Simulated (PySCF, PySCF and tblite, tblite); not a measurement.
# C4H13FOSi2: conformers and averaged spectra, part 4 of 4

PySCF and tblite. Atoms count from 0. Earlier steps stand in the parts before.

## 16. Single-point energy, conformer 3: r2SCAN/def2-SVPD

The job: settings as JSON, then the geometry in Å.

```
{"job": {"xc": "r2SCAN", "basis": "def2-SVPD", "kind": "sp"}, "charge": 0, "multiplicity": 1}
C     -2.199313    -1.316304     0.155220
O     -1.992541    -0.065483     0.731584
Si    -0.919830     1.101071     0.333675
C     -1.274413     1.817200    -1.402846
Si     1.255696     0.310747     0.425231
C      1.918775    -0.535623    -1.154588
C      1.679168    -0.781427     1.929055
F      2.216405     1.622324     0.599806
H     -1.273956    -1.899660     0.136842
H     -2.942464    -1.846909     0.751986
H     -2.571285    -1.216839    -0.867753
H     -1.335564     2.049777     1.367789
H     -2.312567     2.127069    -1.494799
H     -0.655108     2.685333    -1.606279
H     -1.081650     1.091017    -2.190534
H      1.379828    -1.449597    -1.387958
H      2.969881    -0.791884    -1.050422
H      1.831165     0.124304    -2.013457
H      2.734913    -1.039907     1.951266
H      1.112670    -1.708026     1.930971
H      1.451267    -0.260238     2.854742
```

The log of the run:

```text
coarse grid: 76160 points
cycle   1  E = -913.5596397746  dE =  3.241e-01  |g| = 9.986e-01  |ddm| = 6.506e+00
cycle   2  E = -913.0831689592  dE =  4.765e-01  |g| = 1.823e+00  |ddm| = 2.877e+00
cycle   3  E = -913.7569767008  dE = -6.738e-01  |g| = 2.616e-01  |ddm| = 2.004e+00
cycle   4  E = -913.7718395979  dE = -1.486e-02  |g| = 6.622e-02  |ddm| = 3.576e-01
cycle   5  E = -913.7727541490  dE = -9.146e-04  |g| = 2.519e-02  |ddm| = 1.388e-01
cycle   6  E = -913.7728871638  dE = -1.330e-04  |g| = 7.976e-03  |ddm| = 4.130e-02
cycle   7  E = -913.7728999355  dE = -1.277e-05  |g| = 1.770e-03  |ddm| = 1.198e-02
cycle   8  E = -913.7729007455  dE = -8.100e-07  |g| = 3.805e-04  |ddm| = 3.883e-03
final grid: 161336 points
cycle   9  E = -913.7730112451  dE = -1.063e-06  |g| = 2.093e-03  |ddm| = 2.148e-02
cycle  10  E = -913.7730094388  dE =  1.806e-06  |g| = 3.618e-03  |ddm| = 6.081e-03
cycle  11  E = -913.7730121389  dE = -2.700e-06  |g| = 4.029e-04  |ddm| = 3.797e-03
cycle  12  E = -913.7730121733  dE = -3.444e-08  |g| = 9.161e-05  |ddm| = 5.606e-04
cycle  13  E = -913.7730121754  dE = -2.034e-09  |g| = 1.787e-05  |ddm| = 1.616e-04
cycle  14  E = -913.7730121755  dE = -1.019e-10  |g| = 4.253e-06  |ddm| = 4.270e-05
converged SCF energy = -913.7730121755
```

It took 77 s on 1 thread of Arm Neoverse V1, shared host; peak memory 0.79 GiB.

This run: HOMO -6.36 eV, LUMO -1.05 eV; dipole 2.55 D.

## 17. Averages: properties at KT2/cc-pVDZ

The job: settings as JSON, then the geometry in Å.

```
{"job": {"study": "conf", "smiles": "CO[Si@H](C)[Si](C)(C)F", "search": {"seed": 5241, "n_embed": 90, "ff_keep": 18, "window": 1.5, "nmax": 9, "temps": [200, 220, 298.15, 600, 800], "t_ref": 298.15, "order": 0.001, "w0": 50.0}, "level": {"nmr": {"xc": "KT2", "basis": "cc-pVDZ", "grid": 3}, "sp": {"xc": "r2SCAN", "basis": "def2-SVPD"}, "change": "KT2/cc-pVDZ; energies r2SCAN/def2-SVPD; grid level 3", "top": 4}, "kind": "conf"}, "charge": 0, "multiplicity": 1}
C     -2.200113    -2.004773     0.340183
O     -2.025884    -0.813991    -0.366623
Si    -1.183873     0.510086     0.069524
C     -1.328274     1.591235    -1.478037
Si     1.007725    -0.034035     0.582423
C      2.045245     1.378441     1.321210
C      2.003796    -0.894748    -0.798469
F      0.967875    -1.163241     1.774970
H     -1.249078    -2.376671     0.727400
H     -2.881324    -1.854010     1.180661
H     -2.627990    -2.742927    -0.339310
H     -1.873858     1.174702     1.197451
H     -0.853238     1.133726    -2.340141
H     -2.365431     1.775312    -1.736284
H     -0.854745     2.552508    -1.309795
H      1.561864     1.807530     2.193863
H      2.196857     2.178891     0.604243
H      3.023964     1.023769     1.631650
H      2.194176    -0.221972    -1.629142
H      1.468310    -1.754647    -1.192262
H      2.965076    -1.248243    -0.433987
```

The log of the run:

```text
conformer  sym    E(xTB)   E(DFT)   G(298.15 K)  weight  dipole/D
    1     C1      0.000    0.639    0.326   0.3583    2.297
    2     C1      0.362    0.000    0.000   0.6215    1.367
    3     C1      1.382    2.248    2.032   0.0201    2.553

mean shielding (ppm) by class
class atoms           200 K      220 K   298.15 K      600 K      800 K
  0 C  0            144.958    144.978    145.039    145.166     145.21
  1 O  1            330.944    330.934    330.848    330.308    330.015
  2 Si 2            426.243    426.169    425.955    425.562     425.44
  3 C  3            198.547    198.558    198.585    198.603    198.597
  4 Si 4            378.668    378.776    379.093    379.676    379.858
  5 C  5            194.357    194.346    194.294    194.048    193.922
  6 C  6              194.2    194.183    194.125     193.96    193.889
  7 F  7            375.931    376.086    376.573    377.715     378.15
  8 H  8,9,10        27.803      27.81     27.829     27.867      27.88
  9 H  11            26.045     26.045     26.047     26.059     26.066
 10 H  12,13,14      31.458     31.453     31.441     31.417      31.41
 11 H  15,16,17      31.439     31.435     31.423     31.399      31.39
 12 H  18,19,20      31.276     31.277     31.278     31.277     31.276
```

Hardware: 1 thread of Arm Neoverse V1, shared host.

Against the first level, at 298 K (shieldings, ppm; largest changes first):

```
      atoms  WP04/pcSseg-1 in benzene  KT2/cc-pVDZ  change
        Si4                     298.8        379.1   +80.3
        Si2                     352.8        426.0   +73.1
         C0                     119.2        145.0   +25.8
         C3                     176.7        198.6   +21.9
         C6                     172.9        194.1   +21.2
         C5                     173.2        194.3   +21.0
         F7                     386.8        376.6   -10.2
         O1                     325.3        330.8    +5.6
        H11                     27.48        26.05   -1.43
H8, H9, H10                     28.32        27.83   -0.49
```

Weights: from PBE0/def2-SVP in benzene energies 1: 26 %, 2: 72 %, 3: 2 %; from r2SCAN/def2-SVPD energies 1: 36 %, 2: 62 %, 3: 2 % (with a dispersion term where the level has one and the same thermal terms, so they don't follow from the SCF energies alone).

## 18. Results

This closing draws on all 4 parts.

| quantity | value |
| --- | --- |
| conformers | 3; the first in weight is no. 2 (C1), 72 % at 298 K |
| root-mean-square dipole | 1.81 D |
| averaged 13C shifts (WP04/pcSseg-1 in benzene) | 56.2, 2.6, 2.2, -1.2 ppm |
| averaged 1H shifts (WP04/pcSseg-1 in benzene) | 4.51, 3.67, 0.41, 0.28, 0.18 ppm |
| averaged 29Si shifts (WP04/pcSseg-1 in benzene) | 35.5, -18.5 ppm |

What this shows: At 298 K conformer 2 holds 72 % of the ensemble (83 % at 200 K, 50 % at 800 K). xTB puts no. 1 lowest, DFT no. 2. Among conformers over 5 %, H12, H13, H14 differ by 0.24 ppm, while the average moves by 0.08 ppm from 200 to 800 K. Going from WP04/pcSseg-1 in benzene to KT2/cc-pVDZ moves Si4 most, by 80.3 ppm of raw shielding; the energies behind both averages, dispersion terms included where typed, rank the same conformer first.
